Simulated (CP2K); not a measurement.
# PM6 run of MnCl2 (SMILES [Cl][Mn][Cl]), part 2 of 2

CP2K 2026.2. Earlier steps stand in the parts before.

## Step 3: The distorted shape, same level

job.inp reads:

```
&GLOBAL
   PROJECT job
   RUN_TYPE ENERGY_FORCE
   PRINT_LEVEL MEDIUM
&END GLOBAL

&FORCE_EVAL
   METHOD QUICKSTEP
   &DFT
      MULTIPLICITY 6
      UKS T
      &QS
         METHOD PM6
         EPS_DEFAULT 1.0E-10
         &SE
            &COULOMB
               CUTOFF [angstrom] 50
               RC_RANGE [angstrom] 0
            &END COULOMB
            &EXCHANGE
               CUTOFF [angstrom] 50
               RC_RANGE [angstrom] 0
            &END EXCHANGE
         &END SE
      &END QS
      &POISSON
         PERIODIC NONE
         POISSON_SOLVER ANALYTIC
      &END POISSON
      &SCF
         SCF_GUESS ATOMIC
         EPS_SCF 1.0E-07
         MAX_SCF 30
         &OT
            MINIMIZER DIIS
            PRECONDITIONER FULL_ALL
         &END OT
         &OUTER_SCF
            EPS_SCF 1.0E-07
            MAX_SCF 10
         &END OUTER_SCF
      &END SCF
      &PRINT
         &MOMENTS
            PERIODIC F
            REFERENCE COM
            MAX_MOMENT 1
         &END MOMENTS
         &MO_CUBES
            NLUMO 3
            NHOMO -1
            WRITE_CUBE F
         &END MO_CUBES
         &HIRSHFELD OFF
         &END HIRSHFELD
      &END PRINT
   &END DFT
   &SUBSYS
      &CELL
         ABC 10 10 14
         PERIODIC NONE
      &END CELL
      &COORD
         UNIT bohr
         Mn    -0.0065630    -0.0004006     0.0668925
         Cl    -0.0232701    -0.0234893     3.7761074
         Cl     0.0554200    -0.0117446    -3.7071986
      &END COORD
      &TOPOLOGY
         &CENTER_COORDINATES
         &END CENTER_COORDINATES
      &END TOPOLOGY
   &END SUBSYS
   &PRINT
      &FORCES ON
      &END FORCES
   &END PRINT
&END FORCE_EVAL
```

Started as:

```
$ OMP_NUM_THREADS=1 cp2k.psmp job.inp > job.out
```

Log:

```text
CP2K| version string:                                       CP2K version 2026.2
 CP2K| Input file name                                                   job.inp

 GLOBAL| Basis set file name                                           BASIS_SET
 GLOBAL| Potential file name                                           POTENTIAL
 GLOBAL| Coordinate file name                                      __STD_INPUT__
 GLOBAL| Method name                                                        CP2K
 GLOBAL| Project name                                                        job
 GLOBAL| Run type                                                   ENERGY_FORCE
 GLOBAL| FFT library                                                       FFTW3
 GLOBAL| Diagonalization library                                       ScaLAPACK
 GLOBAL| Global print level                                               MEDIUM
 GLOBAL| Total number of message passing processes                             1
 GLOBAL| Number of threads for this process                                    1
 GLOBAL| CPU model name                                 Intel(R) Xeon(R) 6975P-C

 CELL| Volume [angstrom^3]:                                          1400.000000
 CELL| Vector a [angstrom]:      10.000     0.000     0.000   |a| =    10.000000
 CELL| Vector b [angstrom]:       0.000    10.000     0.000   |b| =    10.000000
 CELL| Vector c [angstrom]:       0.000     0.000    14.000   |c| =    14.000000
 CELL| Angle (b,c), alpha [degree]:                                    90.000000
 CELL| Angle (a,c), beta  [degree]:                                    90.000000
 CELL| Angle (a,b), gamma [degree]:                                    90.000000
 CELL| Numerically orthorhombic:                                             YES
 CELL| Periodicity                                                          NONE

 GENERATE|  Preliminary Number of Bonds generated:                             0
 GENERATE|  Achieved consistency in connectivity generation.

                                   2008 - 2015

 SEMIEMPIRICAL|                             Coulomb Integral cutoff/taper values
 SEMIEMPIRICAL| Cutoff [a.u.]                                             94.486
 SEMIEMPIRICAL| Taper  [a.u.]                                             94.486
 SEMIEMPIRICAL| Range  [a.u.]                                              0.000

 SEMIEMPIRICAL|                            Exchange Integral cutoff/taper values
 SEMIEMPIRICAL| Cutoff [a.u.]                                             94.486
 SEMIEMPIRICAL| Taper  [a.u.]                                             94.486
 SEMIEMPIRICAL| Range  [a.u.]                                              0.000

 ATOMIC KIND INFORMATION

  1. Atomic kind: Mn                                    Number of atoms:       1

     Orbital Basis Set                                          Manganese_STO-6G

       Number of orbital shell sets:                                           3
       Number of orbital shells:                                               3
       Number of primitive Cartesian functions:                               18
       Number of Cartesian basis functions:                                   10
       Number of spherical basis functions:                                    9
       Norm type:                                                              2

     AE Potential information for                                      Manganese
       Gaussian exponent of the core charge distribution:               1.461027
       Electronic configuration (s p d ...):                       2   0   5   0

  2. Atomic kind: Cl                                    Number of atoms:       2

     Orbital Basis Set                                           Chlorine_STO-6G

       Number of orbital shell sets:                                           3
       Number of orbital shells:                                               3
       Number of primitive Cartesian functions:                               18
       Number of Cartesian basis functions:                                   10
       Number of spherical basis functions:                                    9
       Norm type:                                                              2

     AE Potential information for                                       Chlorine
       Gaussian exponent of the core charge distribution:               2.040608
       Electronic configuration (s p d ...):                       2   5   0   0

 MOLECULE KIND INFORMATION

 All atoms are their own molecule, skipping detailed information

 TOTAL NUMBERS AND MAXIMUM NUMBERS

  Total number of            - Atomic kinds:                                   2
                             - Atoms:                                          3
                             - Shell sets:                                     9
                             - Shells:                                         9
                             - Primitive Cartesian functions:                 54
                             - Cartesian basis functions:                     30
                             - Spherical basis functions:                     27

  Maximum angular momentum of the orbital basis functions:                     2

 MODULE QUICKSTEP: ATOMIC COORDINATES IN ANGSTROM

   Atom Kind Element         X             Y             Z       Z(eff)     Mass
      1    1 Mn   25      4.988021      5.006109      7.017166   7.0000  54.9380
      2    2 Cl   17      4.979179      4.993891      8.979997   7.0000  35.4530
      3    2 Cl   17      5.020821      5.000106      5.020003   7.0000  35.4530

 SCF PARAMETERS         Density guess:                                    ATOMIC
                        --------------------------------------------------------
                        max_scf:                                              30
                        max_scf_history:                                       0
                        max_diis:                                              4
                        --------------------------------------------------------
                        eps_scf:                                        1.00E-07
                        eps_scf_history:                                0.00E+00
                        eps_diis:                                       0.00E+00
                        eps_eigval:                                     1.00E-05
                        --------------------------------------------------------
                        level_shift [a.u.]:                             0.000000
                        --------------------------------------------------------
                        Outer loop SCF in use
                        No variables optimised in outer loop
                        eps_scf                                         1.00E-07
                        max_scf                                               10
                        No outer loop optimization
                        step_size                                       5.00E-01

 PW_GRID| Information for grid number                                          1
 PW_GRID| Cutoff [a.u.]                                                      1.0
 PW_GRID| spherical cutoff:                                                   NO
 PW_GRID|   Bounds   1             -4       4                Points:           9
 PW_GRID|   Bounds   2             -4       4                Points:           9
 PW_GRID|   Bounds   3             -6       5                Points:          12
 PW_GRID| Volume element (a.u.^3)   9.720         Volume (a.u.^3)      9447.6684
 PW_GRID| Grid span                                                    FULLSPACE

 POISSON| Solver                                                        ANALYTIC
 POISSON| Periodicity                                                       NONE

 Extrapolation method: initial_guess

 Spin 1

 Number of electrons:                                                         13
 Number of occupied orbitals:                                                 13
 Number of molecular orbitals:                                                13

 Spin 2

 Number of electrons:                                                          8
 Number of occupied orbitals:                                                  8
 Number of molecular orbitals:                                                 8

 Number of orbital functions:                                                 27
 Number of independent orbital functions:                                     27

 SCF WAVEFUNCTION OPTIMIZATION

  ----------------------------------- OT ---------------------------------------
  Minimizer      : DIIS                : direct inversion
                                         in the iterative subspace
                                         using   7 DIIS vectors
                                         safer DIIS on
  Preconditioner : FULL_ALL            : diagonalization, state selective
  Precond_solver : DEFAULT
  stepsize       :    0.15000000                  energy_gap     :    0.08000000
  eps_taylor     :   0.10000E-15                  max_taylor     :             4
  ----------------------------------- OT ---------------------------------------

  Step     Update method      Time    Convergence         Total energy    Change
  ------------------------------------------------------------------------------
     1 OT DIIS     0.15E+00    0.0     0.06751836       -24.8501549566 -2.49E+01
     2 OT DIIS     0.15E+00    0.0     0.06490438       -25.2317333781 -3.82E-01
     3 OT DIIS     0.15E+00    0.0     0.05117841       -25.4976588268 -2.66E-01
     4 OT DIIS     0.15E+00    0.0     0.04745540       -25.6602774573 -1.63E-01
     5 OT DIIS     0.15E+00    0.0     0.03546830       -25.8200697068 -1.60E-01
     6 OT DIIS     0.15E+00    0.0     0.02905202       -25.9033805417 -8.33E-02
     7 OT DIIS     0.15E+00    0.0     0.03951371       -25.9096928685 -6.31E-03
     8 OT DIIS     0.15E+00    0.0     0.03164233       -25.9529233380 -4.32E-02
     9 OT DIIS     0.15E+00    0.0     0.01691855       -25.9969927135 -4.41E-02
    10 OT DIIS     0.15E+00    0.0     0.01326707       -26.0074369350 -1.04E-02
    11 OT DIIS     0.15E+00    0.0     0.00558579       -26.0284646958 -2.10E-02
    12 OT DIIS     0.15E+00    0.0     0.00426804       -26.0294240435 -9.59E-04
    13 OT DIIS     0.15E+00    0.0     0.00199944       -26.0324306748 -3.01E-03
    14 OT DIIS     0.15E+00    0.0     0.00162586       -26.0332924888 -8.62E-04
    15 OT DIIS     0.15E+00    0.0     0.00079219       -26.0335685773 -2.76E-04
    16 OT DIIS     0.15E+00    0.0     0.00062273       -26.0336807045 -1.12E-04
    17 OT DIIS     0.15E+00    0.0     0.00052972       -26.0337523735 -7.17E-05
    18 OT DIIS     0.15E+00    0.0     0.00033878       -26.0338426321 -9.03E-05
    19 OT DIIS     0.15E+00    0.0     0.00026214       -26.0338807734 -3.81E-05
    20 OT DIIS     0.15E+00    0.0     0.00019416       -26.0339000687 -1.93E-05
    21 OT DIIS     0.15E+00    0.0     0.00014170       -26.0339147035 -1.46E-05
    22 OT DIIS     0.15E+00    0.0     0.00009450       -26.0339235043 -8.80E-06
    23 OT DIIS     0.15E+00    0.0     0.00006889       -26.0339265742 -3.07E-06
    24 OT DIIS     0.15E+00    0.0     0.00005010       -26.0339281866 -1.61E-06
    25 OT DIIS     0.15E+00    0.0     0.00003648       -26.0339290363 -8.50E-07
    26 OT DIIS     0.15E+00    0.0     0.00002698       -26.0339295691 -5.33E-07
    27 OT DIIS     0.15E+00    0.0     0.00002295       -26.0339298008 -2.32E-07
    28 OT DIIS     0.15E+00    0.0     0.00002117       -26.0339299076 -1.07E-07
    29 OT DIIS     0.15E+00    0.0     0.00001549       -26.0339301859 -2.78E-07
    30 OT DIIS     0.15E+00    0.0     0.00001194       -26.0339303310 -1.45E-07

  Leaving inner SCF loop after reaching    30 steps.

  Core-core repulsion energy [eV]:                            703.08113497933243
  Core Hamiltonian energy [eV]:                             -1147.01728303256414
  Two-electron integral energy [eV]:                         -528.96624695475680
  Electronic energy [eV]:                                   -1411.50040650994242

  Total energy [eV]:                                         -708.41927153061010

  Atomic reference energy [eV]:                               707.07032774842173
  Heat of formation [kcal/mol]:                               -31.10738507633007

  outer SCF iter =    1 RMS gradient =   0.12E-04 energy =        -26.0339303310

  ----------------------------------- OT ---------------------------------------
  Minimizer      : DIIS                : direct inversion
                                         in the iterative subspace
                                         using   7 DIIS vectors
                                         safer DIIS on
  Preconditioner : FULL_ALL            : diagonalization, state selective
  Precond_solver : DEFAULT
  stepsize       :    0.15000000                  energy_gap     :    0.08000000
  eps_taylor     :   0.10000E-15                  max_taylor     :             4
  ----------------------------------- OT ---------------------------------------

  Step     Update method      Time    Convergence         Total energy    Change
  ------------------------------------------------------------------------------
     1 OT DIIS     0.15E+00    0.0     0.00002225       -26.0339304099 -7.89E-08
     2 OT DIIS     0.15E+00    0.0     0.00001863       -26.0339304486 -3.87E-08
     3 OT DIIS     0.15E+00    0.0     0.00000404       -26.0339305403 -9.17E-08
     4 OT DIIS     0.15E+00    0.0     0.00000078       -26.0339305441 -3.81E-09
     5 OT DIIS     0.15E+00    0.0     0.00000021       -26.0339305443 -1.50E-10
     6 OT DIIS     0.15E+00    0.0     0.00000010       -26.0339305443 -9.41E-12

  *** SCF run converged in     6 steps ***

  Core-core repulsion energy [eV]:                            703.08113497933243
  Core Hamiltonian energy [eV]:                             -1147.01733612549219
  Two-electron integral energy [eV]:                         -528.96615237830838
  Electronic energy [eV]:                                   -1411.50041231464638

  Total energy [eV]:                                         -708.41927733531395

  Atomic reference energy [eV]:                               707.07032774842173
  Heat of formation [kcal/mol]:                               -31.10751893599221

  outer SCF iter =    2 RMS gradient =   0.98E-07 energy =        -26.0339305443
  outer SCF loop converged in   2 iterations or   36 steps

 POPULATION ANALYSIS

 # Atom  Element  Kind  Atomic population (alpha,beta)   Net charge  Spin moment
      1     Mn       1           5.656351     0.738799     0.604850     4.917552
      2     Cl       2           3.666213     3.618094    -0.284307     0.048120
      3     Cl       2           3.677436     3.643108    -0.320543     0.034328
 # Total charge and spin        13.000000     8.000000     0.000000

 SE_DIPOLE| Dipole type                                             non-periodic
 SE_DIPOLE| Moment [a.u.]           0.01610391      -0.01119148      -0.13178802
 SE_DIPOLE| Moment [Debye]          0.04093206      -0.02844589      -0.33497171
 SE_DIPOLE| Derivative [a.u.]       0.00000000       0.00000000       0.00000000

 *** WARNING in qs_scf_post_se.F:140 :: Printing of MO cube files not ***
 *** implemented for Semi-Empirical method.                           ***

 ENERGY| Total FORCE_EVAL ( QS ) energy [hartree]            -26.033930544281965

 FORCES| Atomic forces [hartree/bohr]
 FORCES|   Atom     x               y               z               |f|
 FORCES|      1  1.82791095E-04 -8.96348259E-05 -5.34457176E-03   5.34844784E-03
 FORCES|      2 -9.92906816E-05  2.94334080E-05  4.88269170E-03   4.88378984E-03
 FORCES|      3 -8.35004134E-05  6.02014179E-05  4.61880063E-04   4.73212133E-04
 FORCES| Sum     1.73472348E-18 -1.30104261E-18  0.00000000E+00
 FORCES| Total atomic force                                       2.16840434E-18

 MEMORY| Estimated peak process memory [MiB]                                 189

 -------------------------------------------------------------------------------
 ----                             MULTIGRID INFO                            ----
 -------------------------------------------------------------------------------
 total grid count     :          1332              cutoff [a.u.]            1.00

 -------------------------------------------------------------------------------
 -                                                                             -
 -                                T I M I N G                                  -
 -                                                                             -
 -------------------------------------------------------------------------------
 SUBROUTINE                       CALLS  ASD         SELF TIME        TOTAL TIME
                                MAXIMUM       AVERAGE  MAXIMUM  AVERAGE  MAXIMUM
 CP2K                                 1  1.0    0.004    0.004    0.409    0.409
 qs_forces                            1  2.0    0.000    0.000    0.400    0.400
 qs_energies                          1  3.0    0.000    0.000    0.398    0.398
 scf_env_do_scf                       1  4.0    0.000    0.000    0.393    0.393
 scf_env_do_scf_inner_loop           36  5.0    0.002    0.002    0.375    0.375
 qs_scf_new_mos                      36  6.0    0.000    0.000    0.343    0.343
 qs_scf_loop_do_ot                   36  7.0    0.000    0.000    0.342    0.342
 ot_scf_mini                         36  8.0    0.000    0.000    0.327    0.327
 dbcsr_multiply_generic            1539 11.2    0.018    0.018    0.301    0.301
 ot_mini                             36  9.0    0.000    0.000    0.221    0.221
 qs_ot_get_derivative                72 10.0    0.000    0.000    0.177    0.177
 make_m2s                          3078 12.2    0.010    0.010    0.151    0.151
 qs_ot_get_derivative_diag           58 11.0    0.000    0.000    0.118    0.118
 make_images                       3078 13.2    0.021    0.021    0.094    0.094
 qs_ot_get_p                         76  8.9    0.000    0.000    0.079    0.079
 -------------------------------------------------------------------------------

 -------------------------------------------------------------------------------
```

It took 1.2 s on 1 thread of Intel Xeon 6975P-C (Granite Rapids), shared host; peak memory 0.18 GiB.

## Step 4: Results

The summary covers parts 1 to 2.

At PM6:

```
                                 quantity           value
                first shape: total energy    -26.03397 Eh
               first shape: dipole moment          0.03 D
           first shape: heat of formation  -31.1 kcal/mol
    first shape: largest force on an atom      0.177 eV/Å
            distorted shape: total energy    -26.03393 Eh
           distorted shape: dipole moment          0.34 D
       distorted shape: heat of formation  -31.1 kcal/mol
distorted shape: largest force on an atom      0.275 eV/Å
   energy change with the atoms displaced        0.001 eV
```

**Reading.** With the atoms displaced the energy rises by 0.00 eV (0.0 kcal/mol). The first shape isn't relaxed at this level, so the change isn't measured from a minimum.
